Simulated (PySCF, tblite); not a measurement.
# C5H8O: Lewis adducts, NMR shifts, part 2 of 4

tblite 0.8.0 and PySCF 2.14.0. Atoms count from 0.

### 9 Single point (C5H9O−, CC(C)=C(C)[O-]): wB97X-D3(BJ)/ma-def2-TZVP

Geometry: PBE0-D3(BJ)/ma-def2-SVP.

The job: settings as JSON, then the geometry in Å.

```
{"job": {"kind": "sp", "xc": "wB97X", "basis": "ma-def2-TZVP", "d3": "d3bj", "grid": 2}, "charge": -1, "multiplicity": 1}
C      1.628542    -1.287005    -0.456217
C      0.527742    -0.297665    -0.245435
C      0.953554     1.070121     0.186726
C     -0.791372    -0.689551    -0.454662
C     -1.910217     0.347142    -0.228815
O     -1.180435    -1.842214    -0.827550
H      1.192530    -2.257355    -0.740988
H      2.253167    -1.442438     0.453138
H      0.108193     1.762901     0.319687
H      1.646946     1.556249    -0.539545
H      1.512984     1.065564     1.152449
H     -1.906273     0.768967     0.792166
H     -2.871150    -0.162805    -0.389363
H     -1.847038     1.196122    -0.933409
H      2.342364    -0.985874    -1.257642
```

Standard output:

```text
coarse grid: 12096 points
cycle   1  E = -271.2330026637  dE =  7.540e-01  |g| = 8.990e-01  |ddm| = 2.861e+00
cycle   2  E = -270.5987755188  dE =  6.342e-01  |g| = 1.871e+00  |ddm| = 1.310e+03
cycle   3  E = -271.4059505663  dE = -8.072e-01  |g| = 1.824e-01  |ddm| = 1.294e+03
cycle   4  E = -271.4137282047  dE = -7.778e-03  |g| = 1.086e-01  |ddm| = 6.297e+00
cycle   5  E = -271.4165819477  dE = -2.854e-03  |g| = 1.713e-02  |ddm| = 4.531e+00
cycle   6  E = -271.4167482138  dE = -1.663e-04  |g| = 9.085e-03  |ddm| = 2.305e+00
cycle   7  E = -271.4167849021  dE = -3.669e-05  |g| = 3.160e-03  |ddm| = 7.853e-01
cycle   8  E = -271.4167927485  dE = -7.846e-06  |g| = 8.932e-04  |ddm| = 3.746e-01
final grid: 115600 points
cycle   9  E = -271.4034190409  dE = -5.151e-05  |g| = 4.710e-03  |ddm| = 1.379e-01
cycle  10  E = -271.4034177433  dE =  1.298e-06  |g| = 5.724e-03  |ddm| = 2.149e-02
cycle  11  E = -271.4034234701  dE = -5.727e-06  |g| = 5.900e-04  |ddm| = 4.137e-02
cycle  12  E = -271.4034235620  dE = -9.188e-08  |g| = 2.476e-04  |ddm| = 6.989e-03
cycle  13  E = -271.4034235837  dE = -2.173e-08  |g| = 5.032e-05  |ddm| = 7.828e-03
cycle  14  E = -271.4034235870  dE = -3.327e-09  |g| = 1.707e-05  |ddm| = 5.095e-03
converged SCF energy = -271.4034235870
```

Wall time 20 s (1 thread of Arm Neoverse V2, shared host); peak memory 1.1 GiB.

### 10 Single point (C₅H₉O−, CC(C)=C(C)[O-]): wB97X-D3(BJ)/ma-def2-TZVP in methanol

Geometry: PBE0-D3(BJ)/ma-def2-SVP.

The job, as its differences from that of step 9:

```diff
@@ -1,2 +1,2 @@
-{"job": {"kind": "sp", "xc": "wB97X", "basis": "ma-def2-TZVP", "d3": "d3bj", "grid": 2}, "charge": -1, "multiplicity": 1}
+{"job": {"kind": "sp", "xc": "wB97X", "basis": "ma-def2-TZVP", "d3": "d3bj", "grid": 2, "solvent": "methanol"}, "charge": -1, "multiplicity": 1}
 C      1.628542    -1.287005    -0.456217
```

Standard output:

```text
final grid: 115600 points
cycle   1  E = -271.4952866344  dE = -4.265e-03  |g| = 5.053e-02  |ddm| = 4.511e+00
cycle   2  E = -271.4957265872  dE = -4.400e-04  |g| = 5.089e-02  |ddm| = 7.586e-01
cycle   3  E = -271.4962104372  dE = -4.839e-04  |g| = 1.045e-02  |ddm| = 1.419e-01
cycle   4  E = -271.4962755366  dE = -6.510e-05  |g| = 4.830e-03  |ddm| = 1.525e-01
cycle   5  E = -271.4962934454  dE = -1.791e-05  |g| = 1.167e-03  |ddm| = 6.880e-02
cycle   6  E = -271.4962949597  dE = -1.514e-06  |g| = 4.342e-04  |ddm| = 1.763e-02
cycle   7  E = -271.4962951386  dE = -1.789e-07  |g| = 1.627e-04  |ddm| = 1.280e-02
cycle   8  E = -271.4962951554  dE = -1.681e-08  |g| = 4.887e-05  |ddm| = 2.542e-03
cycle   9  E = -271.4962951571  dE = -1.666e-09  |g| = 2.095e-05  |ddm| = 3.342e-04
converged SCF energy = -271.4962951571
```

Wall time 20 s (1 thread of Arm Neoverse V2, shared host); peak memory 1.3 GiB.

### 11 Single point (C₅H₈O): wB97X-D3(BJ)/ma-def2-TZVP in methanol

Geometry: PBE0-D3(BJ)/ma-def2-SVP.

The job: settings as JSON, then the geometry in Å.

```
{"job": {"kind": "sp", "xc": "wB97X", "basis": "ma-def2-TZVP", "d3": "d3bj", "grid": 2, "solvent": "methanol"}, "charge": 0, "multiplicity": 1}
C      1.559513    -1.292779     0.001838
C      0.621081    -0.336502    -0.049475
C      0.914924     1.111607     0.212256
C     -0.785265    -0.760171    -0.390857
C     -1.834086     0.316967    -0.509859
O     -1.066904    -1.925488    -0.572523
H      1.287394    -2.332535    -0.195892
H      2.601073    -1.061118     0.238200
H      0.348082     1.492624     1.076963
H      0.647467     1.745848    -0.647656
H      1.982759     1.263027     0.420453
H     -1.904396     0.906311     0.417128
H     -2.804741    -0.143143    -0.729662
H     -1.571794     1.021075    -1.315297
```

Standard output:

```text
final grid: 110224 points
cycle   1  E = -270.7791330722  dE = -1.250e-03  |g| = 3.721e-02  |ddm| = 4.171e-01
cycle   2  E = -270.7791347060  dE = -1.634e-06  |g| = 4.401e-02  |ddm| = 1.407e-01
cycle   3  E = -270.7794626268  dE = -3.279e-04  |g| = 4.616e-03  |ddm| = 2.983e-02
cycle   4  E = -270.7794758729  dE = -1.325e-05  |g| = 1.191e-03  |ddm| = 3.805e-02
cycle   5  E = -270.7794766986  dE = -8.257e-07  |g| = 4.609e-04  |ddm| = 6.370e-03
cycle   6  E = -270.7794767880  dE = -8.945e-08  |g| = 1.338e-04  |ddm| = 2.189e-03
cycle   7  E = -270.7794768020  dE = -1.402e-08  |g| = 7.526e-05  |ddm| = 1.399e-03
cycle   8  E = -270.7794768044  dE = -2.311e-09  |g| = 1.593e-05  |ddm| = 3.740e-04
converged SCF energy = -270.7794768044
```

It took 17 s on 1 thread of Arm Neoverse V2, shared host; peak memory 1.3 GiB.

### 12 Single point (H−): wB97X-D3(BJ)/aug-cc-pVQZ in methanol

Geometry: atom.

The job: settings as JSON, then the geometry in Å.

```
{"job": {"kind": "sp", "xc": "wB97X", "basis": "aug-cc-pVQZ", "d3": "d3bj", "grid": 2, "solvent": "methanol"}, "charge": -1, "multiplicity": 1}
H      0.000000     0.000000     0.000000
```

Standard output:

```text
final grid: 5376 points
cycle   1  E = -0.6588836802  dE = -2.466e-02  |g| = 6.422e-02  |ddm| = 5.369e-01
cycle   2  E = -0.6625779684  dE = -3.694e-03  |g| = 2.312e-02  |ddm| = 2.412e-01
cycle   3  E = -0.6633055875  dE = -7.276e-04  |g| = 2.185e-03  |ddm| = 1.383e-01
cycle   4  E = -0.6633140246  dE = -8.437e-06  |g| = 1.073e-04  |ddm| = 1.545e-02
cycle   5  E = -0.6633140287  dE = -4.109e-09  |g| = 1.409e-05  |ddm| = 4.350e-04
converged SCF energy = -0.6633140287
```


### 13 Relaxing the molecule with GFN2-xTB

This step treats C₅H₉O−, `C=C(C)[C@@H](C)[O-]`.

The job: settings as JSON, then the geometry in Å.

```
{"job": {"kind": "relax", "xc": "GFN2-xTB", "basis": "xTB"}, "charge": -1, "multiplicity": 1}
C      1.575800    -1.298900    -0.003400
C      0.610400    -0.327800    -0.072500
C      0.932400     1.104000     0.215400
C     -0.787800    -0.745500    -0.411500
C     -1.837300     0.313100    -0.498500
O     -1.077900    -1.927200    -0.581300
H      1.287800    -2.326700    -0.206900
H      2.612500    -1.052100     0.243200
H      0.357100     1.485800     1.075700
H      0.638100     1.743200    -0.642400
H      1.975800     1.259100     0.413600
H     -1.912800     0.899600     0.417000
H     -2.815900    -0.140800    -0.713100
H     -1.564400     1.019200    -1.324200
H     -0.960200    -1.018900     0.663900
```

Standard output:

```text
step      E/eV     max force
  0    -527.56774   11.103
  1    -528.82280    4.988
  2    -529.26087    3.117
  3    -529.81850    1.359
  4    -529.89210    1.144
  5    -529.96340    1.004
  6    -529.99942    0.490
  7    -530.02502    0.444
  8    -530.04330    0.363
  9    -530.06007    0.327
 10    -530.07575    0.298
 11    -530.08804    0.310
 12    -530.09682    0.245
 13    -530.10548    0.237
 14    -530.11290    0.233
 15    -530.11855    0.212
 16    -530.12291    0.203
 17    -530.12626    0.192
 18    -530.12921    0.165
 19    -530.13180    0.123
 20    -530.13376    0.125
 21    -530.13533    0.099
 22    -530.13681    0.106
 23    -530.13828    0.110
 24    -530.13961    0.093
 25    -530.14068    0.088
 26    -530.14164    0.077
 27    -530.14271    0.094
 28    -530.14380    0.089
 29    -530.14471    0.078
 30    -530.14553    0.074
 31    -530.14653    0.092
 32    -530.14808    0.130
 33    -530.15031    0.161
 34    -530.15297    0.155
 35    -530.15576    0.155
 36    -530.15843    0.148
 37    -530.16107    0.139
 38    -530.16393    0.156
 39    -530.16661    0.146
 40    -530.16857    0.120
 41    -530.16987    0.106
 42    -530.17142    0.184
 43    -530.17340    0.151
 44    -530.17820    0.144
 45    -530.18005    0.149
 46    -530.18348    0.158
 47    -530.18575    0.144
 48    -530.18879    0.130
 49    -530.19161    0.116
 50    -530.19382    0.155
 51    -530.19537    0.155
 52    -530.19709    0.149
 53    -530.19955    0.124
 54    -530.20244    0.150
 55    -530.20617    0.146
 56    -530.20938    0.154
 57    -530.21309    0.137
 58    -530.21622    0.132
 59    -530.21790    0.119
 60    -530.21844    0.143
 61    -530.21970    0.082
 62    -530.22055    0.060
 63    -530.22149    0.060
 64    -530.22202    0.063
 65    -530.22254    0.074
 66    -530.22310    0.074
 67    -530.22387    0.069
 68    -530.22449    0.065
 69    -530.22507    0.053
 70    -530.22546    0.045
 71    -530.22579    0.042
 72    -530.22615    0.054
 73    -530.22653    0.050
 74    -530.22683    0.050
 75    -530.22703    0.049
 76    -530.22716    0.027
 77    -530.22728    0.026
 78    -530.22743    0.025
 79    -530.22759    0.038
 80    -530.22777    0.045
 81    -530.22803    0.046
 82    -530.22843    0.065
 83    -530.22891    0.081
 84    -530.22931    0.061
 85    -530.22951    0.027
 86    -530.22958    0.017
 87    -530.22961    0.017
 88    -530.22965    0.016
 89    -530.22968    0.013
 90    -530.22970    0.012
 91    -530.22972    0.012
 92    -530.22974    0.012
 93    -530.22977    0.015
 94    -530.22979    0.012
 95    -530.22981    0.009
```

Along the way: (not every step is listed)

```csv
step,energy from step 0 (eV),largest force (eV/Å)
0,0.0000,11.1034
1,-1.2551,4.9882
2,-1.6931,3.1167
3,-2.2508,1.3585
4,-2.3244,1.1439
5,-2.3957,1.0044
6,-2.4317,0.4899
7,-2.4573,0.4439
8,-2.4756,0.3629
16,-2.5552,0.2030
24,-2.5719,0.0930
32,-2.5803,0.1300
40,-2.6008,0.1197
48,-2.6211,0.1304
56,-2.6416,0.1544
64,-2.6543,0.0634
72,-2.6584,0.0536
80,-2.6600,0.0454
88,-2.6619,0.0158
90,-2.6620,0.0124
91,-2.6620,0.0118
92,-2.6620,0.0122
93,-2.6620,0.0149
94,-2.6621,0.0116
95,-2.6621,0.0095
```

Close pairs (by a distance rule), those that changed most:

| bond | before (Å) | after (Å) | change (Å) |
| --- | --- | --- | --- |
| C3–C4 | 1.493 | 1.588 | +0.095 |
| C3–O5 | 1.229 | 1.297 | +0.069 |
| C1–C3 | 1.498 | 1.558 | +0.060 |
| C0–C1 | 1.371 | 1.322 | -0.049 |
| C3–H14 | 1.123 | 1.163 | +0.040 |
| C4–H13 | 1.120 | 1.089 | -0.031 |
| C2–H10 | 1.073 | 1.093 | +0.020 |
| C2–H9 | 1.110 | 1.092 | -0.017 |

The next job starts from the end point, and lists it.

### 14 Vibrational analysis with GFN2-xTB

The job: settings as JSON, then the geometry in Å.

```
{"job": {"kind": "ir", "xc": "GFN2-xTB", "basis": "xTB"}, "charge": -1, "multiplicity": 1}
C      1.505931    -1.121686    -0.428453
C      0.577690    -0.320672     0.065998
C      0.911165     1.051136     0.584501
C     -0.900480    -0.806664     0.138832
C     -1.721082     0.207420    -0.766580
O     -1.099633    -2.056385    -0.146770
H      1.206104    -2.094218    -0.781971
H      2.558262    -0.861109    -0.491530
H      0.338211     1.269567     1.486391
H      0.665543     1.811106    -0.160458
H      1.976207     1.137439     0.814811
H     -1.662701     1.234988    -0.402812
H     -2.762915    -0.109007    -0.769664
H     -1.345236     0.161058    -1.788003
H     -1.213506    -0.517103     1.220909
```

Standard output:

```text
mode    cm-1     km/mol
  1      53.1      4.29
  2     114.1      0.36
  3     180.9      1.31
  4     241.6      4.58
  5     272.4      2.30
  6     350.7      2.78
  7     421.5      4.93
  8     491.3      1.31
  9     574.4      1.39
 10     683.2      8.28
 11     727.6     14.48
 12     827.8     41.81
 13     868.7     26.36
 14     929.3      1.27
 15     983.2     28.65
 16     999.6     26.59
 17    1004.2     18.66
 18    1032.6      6.07
 19    1208.2     26.35
 20    1238.9    238.65
 21    1253.2    187.79
 22    1334.1      7.86
 23    1366.8     78.18
 24    1377.0     26.71
 25    1394.2     35.63
 26    1493.9      1.48
 27    1501.8      0.52
 28    1507.7      2.27
 29    1519.7      3.01
 30    1707.5     18.05
 31    2073.7    624.63
 32    2941.6    104.64
 33    2946.8     79.43
 34    2960.8     71.25
 35    2974.6    246.43
 36    2987.7     60.19
 37    2992.9    107.64
 38    3006.3     73.91
 39    3104.7     24.61
ZPE 320.887  H(298)-E 343.360  G(298)-E 239.618 kJ/mol  S 347.95 J/(mol K)
```

Which atoms move in the most intense modes:

```csv
cm⁻¹,km/mol,atoms
1239,238.7,"H14 36 %, C3 34 %, O5 19 %"
1253,187.8,"H14 39 %, C3 32 %, O5 17 %"
1367,78.2,H14 82 %
2074,624.6,H14 95 %
2942,104.6,"H10 55 %, H11 26 %"
2947,79.4,"H11 64 %, H10 28 %"
2975,246.4,H7 88 %
2993,107.6,"H13 80 %, H12 11 %"
```

### 15 Relaxing the molecule at PBE0-D3(BJ)/ma-def2-SVP

This step treats C₅H₉O−, `C=C(C)[C@@H](C)[O-]`.

The job, as its differences from that of step 14:

```diff
@@ -1,2 +1,2 @@
-{"job": {"kind": "ir", "xc": "GFN2-xTB", "basis": "xTB"}, "charge": -1, "multiplicity": 1}
+{"job": {"xc": "PBE0", "basis": "ma-def2-SVP", "d3": "d3bj", "grid": 1, "kind": "geom"}, "charge": -1, "multiplicity": 1}
 C      1.505931    -1.121686    -0.428453
```

Standard output:

```text
step   0  E = -270.64541049  max force = 0.016020
step   1  E = -270.64793101  max force = 0.004427
step   2  E = -270.64804895  max force = 0.001155
step   3  E = -270.64807553  max force = 0.000733
step   4  E = -270.64808285  max force = 0.000332
optimisation converged
```

Run time: 40 s. Hardware: 1 thread of Arm Neoverse V2, shared host; peak memory 0.6 GiB.

Along the way:

```
step  energy from step 0 (eV)  largest force component (eV/Å)
   0                   0.0000                          0.8238
   1                  -0.0686                          0.2276
   2                  -0.0718                          0.0594
   3                  -0.0725                          0.0377
   4                  -0.0727                          0.0171
```

Close pairs (by a distance rule), those that changed most:

```
  bond  before (Å)  after (Å)  change (Å)
 C3–C4       1.588      1.561      -0.027
 C3–O5       1.297      1.317      +0.020
 C0–H6       1.077      1.096      +0.019
 C0–C1       1.322      1.340      +0.018
C4–H11       1.092      1.108      +0.016
C4–H13       1.089      1.104      +0.015
 C2–H8       1.091      1.105      +0.014
C4–H12       1.089      1.102      +0.013
```

The next job starts from the end point, and lists it.

| at the end point | value |
| --- | --- |
| point group (found at 0.08 Å tolerance) | C1 |
| rotational constants (GHz, main isotopes) | 4.774, 3.162, 2.140 |

### 16 Single point (C5H9O−, C=C(C)[C@@H](C)[O-]): wB97X-D3(BJ)/ma-def2-TZVP

Geometry: PBE0-D3(BJ)/ma-def2-SVP.

The job: settings as JSON, then the geometry in Å.

```
{"job": {"kind": "sp", "xc": "wB97X", "basis": "ma-def2-TZVP", "d3": "d3bj", "grid": 2}, "charge": -1, "multiplicity": 1}
C      1.528519    -1.176414    -0.385003
C      0.588402    -0.329757     0.055374
C      0.914374     1.054186     0.542523
C     -0.886399    -0.797652     0.091259
C     -1.732406     0.233730    -0.719378
O     -1.104559    -2.041981    -0.281231
H      1.192614    -2.164625    -0.719196
H      2.593420    -0.912649    -0.409291
H      0.359819     1.282713     1.470009
H      0.618605     1.822592    -0.193959
H      1.991500     1.180202     0.745032
H     -1.648755     1.280486    -0.366542
H     -2.788442    -0.072945    -0.654893
H     -1.432062     0.185275    -1.781110
H     -1.163386    -0.574076     1.185683
```

Standard output:

```text
coarse grid: 12096 points
cycle   1  E = -271.1738784101  dE =  7.429e-01  |g| = 9.778e-01  |ddm| = 2.759e+00
cycle   2  E = -266.8741454463  dE =  4.300e+00  |g| = 2.929e+00  |ddm| = 6.643e+03
cycle   3  E = -271.3050943682  dE = -4.431e+00  |g| = 5.302e-01  |ddm| = 6.642e+03
cycle   4  E = -271.3623959855  dE = -5.730e-02  |g| = 3.062e-01  |ddm| = 9.870e-01
cycle   5  E = -271.3836287138  dE = -2.123e-02  |g| = 6.200e-02  |ddm| = 1.206e+00
cycle   6  E = -271.3847189508  dE = -1.090e-03  |g| = 3.014e-02  |ddm| = 8.731e-01
cycle   7  E = -271.3849437820  dE = -2.248e-04  |g| = 7.390e-03  |ddm| = 3.672e-01
cycle   8  E = -271.3849586910  dE = -1.491e-05  |g| = 3.097e-03  |ddm| = 1.994e-01
cycle   9  E = -271.3849611475  dE = -2.456e-06  |g| = 1.070e-03  |ddm| = 7.864e-02
final grid: 115600 points
cycle  10  E = -271.3725058172  dE = -5.367e-05  |g| = 5.586e-03  |ddm| = 1.055e-01
cycle  11  E = -271.3725039121  dE =  1.905e-06  |g| = 6.692e-03  |ddm| = 4.429e-02
cycle  12  E = -271.3725113681  dE = -7.456e-06  |g| = 5.481e-04  |ddm| = 2.519e-02
cycle  13  E = -271.3725114375  dE = -6.942e-08  |g| = 2.132e-04  |ddm| = 3.783e-03
cycle  14  E = -271.3725114521  dE = -1.460e-08  |g| = 4.828e-05  |ddm| = 1.377e-03
cycle  15  E = -271.3725114535  dE = -1.413e-09  |g| = 2.458e-05  |ddm| = 8.199e-04
converged SCF energy = -271.3725114535
```

It took 21 s on 1 thread of Arm Neoverse V2, shared host; peak memory 1.1 GiB.

### 17 Single point (C5H9O−, C=C(C)[C@@H](C)[O-]): wB97X-D3(BJ)/ma-def2-TZVP in methanol

Geometry: PBE0-D3(BJ)/ma-def2-SVP.

The job, as its differences from that of step 16:

```diff
@@ -1,2 +1,2 @@
-{"job": {"kind": "sp", "xc": "wB97X", "basis": "ma-def2-TZVP", "d3": "d3bj", "grid": 2}, "charge": -1, "multiplicity": 1}
+{"job": {"kind": "sp", "xc": "wB97X", "basis": "ma-def2-TZVP", "d3": "d3bj", "grid": 2, "solvent": "methanol"}, "charge": -1, "multiplicity": 1}
 C      1.528519    -1.176414    -0.385003
```

Standard output:

```text
final grid: 115600 points
cycle   1  E = -271.4739619862  dE = -5.947e-03  |g| = 5.577e-02  |ddm| = 2.562e+00
cycle   2  E = -271.4744372963  dE = -4.753e-04  |g| = 6.011e-02  |ddm| = 5.713e-01
cycle   3  E = -271.4750710910  dE = -6.338e-04  |g| = 8.514e-03  |ddm| = 1.263e-01
cycle   4  E = -271.4751236912  dE = -5.260e-05  |g| = 4.786e-03  |ddm| = 1.548e-01
cycle   5  E = -271.4751332851  dE = -9.594e-06  |g| = 9.583e-04  |ddm| = 4.818e-02
cycle   6  E = -271.4751339360  dE = -6.509e-07  |g| = 4.142e-04  |ddm| = 7.331e-03
cycle   7  E = -271.4751340477  dE = -1.117e-07  |g| = 1.699e-04  |ddm| = 3.928e-03
cycle   8  E = -271.4751340736  dE = -2.588e-08  |g| = 4.454e-05  |ddm| = 2.274e-03
cycle   9  E = -271.4751340758  dE = -2.233e-09  |g| = 2.131e-05  |ddm| = 3.741e-04
converged SCF energy = -271.4751340758
```

Run time: 21 s. Hardware: 1 thread of Arm Neoverse V2, shared host; peak memory 1.3 GiB.

### 18 Optimising the geometry with GFN2-xTB

This step treats C5H8FO−, `C/C([O-])=C(\C)CF`.

The job: settings as JSON, then the geometry in Å.

```
{"job": {"kind": "relax", "xc": "GFN2-xTB", "basis": "xTB"}, "charge": -1, "multiplicity": 1}
C      1.575800    -1.298900    -0.003400
C      0.610400    -0.327800    -0.072500
C      0.932400     1.104000     0.215400
C     -0.787800    -0.745500    -0.411500
C     -1.837300     0.313100    -0.498500
O     -1.077900    -1.927200    -0.581300
H      1.287800    -2.326700    -0.206900
H      2.612500    -1.052100     0.243200
H      0.357100     1.485800     1.075700
H      0.638100     1.743200    -0.642400
H      1.975800     1.259100     0.413600
H     -1.912800     0.899600     0.417000
H     -2.815900    -0.140800    -0.713100
H     -1.564400     1.019200    -1.324200
F      1.687200    -1.205500    -1.354100
```

Standard output:

```text
step      E/eV     max force
  0    -643.71045   11.169
  1    -645.41199    4.486
  2    -646.03005    2.600
  3    -646.42913    1.206
  4    -646.51974    0.866
  5    -646.58554    0.627
  6    -646.60103    0.487
  7    -646.62175    0.404
  8    -646.63744    0.414
  9    -646.65090    0.341
 10    -646.66090    0.339
 11    -646.67031    0.259
 12    -646.67933    0.264
 13    -646.68860    0.262
 14    -646.69788    0.241
 15    -646.70676    0.244
 16    -646.71462    0.212
 17    -646.72126    0.190
 18    -646.72682    0.173
 19    -646.73110    0.161
 20    -646.73389    0.113
 21    -646.73579    0.116
 22    -646.73765    0.124
 23    -646.74019    0.120
 24    -646.74352    0.160
 25    -646.74701    0.154
 26    -646.75010    0.172
 27    -646.75313    0.165
 28    -646.75690    0.184
 29    -646.76143    0.192
 30    -646.76544    0.156
 31    -646.76842    0.123
 32    -646.77111    0.134
 33    -646.77405    0.169
 34    -646.77703    0.173
 35    -646.77884    0.110
 36    -646.77951    0.101
 37    -646.78022    0.064
 38    -646.78054    0.042
 39    -646.78082    0.031
 40    -646.78103    0.040
 41    -646.78124    0.041
 42    -646.78147    0.033
 43    -646.78169    0.029
 44    -646.78185    0.031
 45    -646.78198    0.028
 46    -646.78212    0.026
 47    -646.78226    0.026
 48    -646.78238    0.021
 49    -646.78245    0.021
 50    -646.78251    0.018
 51    -646.78258    0.019
 52    -646.78265    0.017
 53    -646.78270    0.015
 54    -646.78274    0.013
 55    -646.78277    0.016
 56    -646.78281    0.016
 57    -646.78286    0.013
 58    -646.78289    0.014
 59    -646.78291    0.012
 60    -646.78293    0.011
 61    -646.78295    0.011
 62    -646.78297    0.009
```

Along the way: (not every step is listed)

```
step  energy from step 0 (eV)  largest force (eV/Å)
   0                   0.0000               11.1688
   1                  -1.7015                4.4856
   2                  -2.3196                2.5999
   3                  -2.7187                1.2065
   4                  -2.8093                0.8658
   5                  -2.8751                0.6269
   6                  -2.8906                0.4873
   7                  -2.9113                0.4040
   8                  -2.9270                0.4142
  12                  -2.9689                0.2642
  16                  -3.0042                0.2117
  20                  -3.0234                0.1130
  24                  -3.0331                0.1598
  28                  -3.0464                0.1842
  32                  -3.0607                0.1337
  36                  -3.0691                0.1008
  40                  -3.0706                0.0400
  44                  -3.0714                0.0312
  48                  -3.0719                0.0214
  52                  -3.0722                0.0173
  56                  -3.0724                0.0156
  57                  -3.0724                0.0129
  58                  -3.0724                0.0144
  59                  -3.0725                0.0124
  60                  -3.0725                0.0111
  61                  -3.0725                0.0110
  62                  -3.0725                0.0093
```

Close pairs (by a distance rule), those that changed most:

```csv
bond,before (Å),after (Å),change (Å)
C1–C3,1.498,1.378,-0.120
C0–C1,1.371,1.468,+0.097
C0–F14,1.359,1.448,+0.089
C3–C4,1.493,1.543,+0.050
C3–O5,1.229,1.262,+0.033
C4–H13,1.120,1.090,-0.030
C2–H10,1.073,1.091,+0.017
C2–H9,1.110,1.097,-0.013
```

The end geometry stands in the next job.

(Part 2 of 4 ends here.)
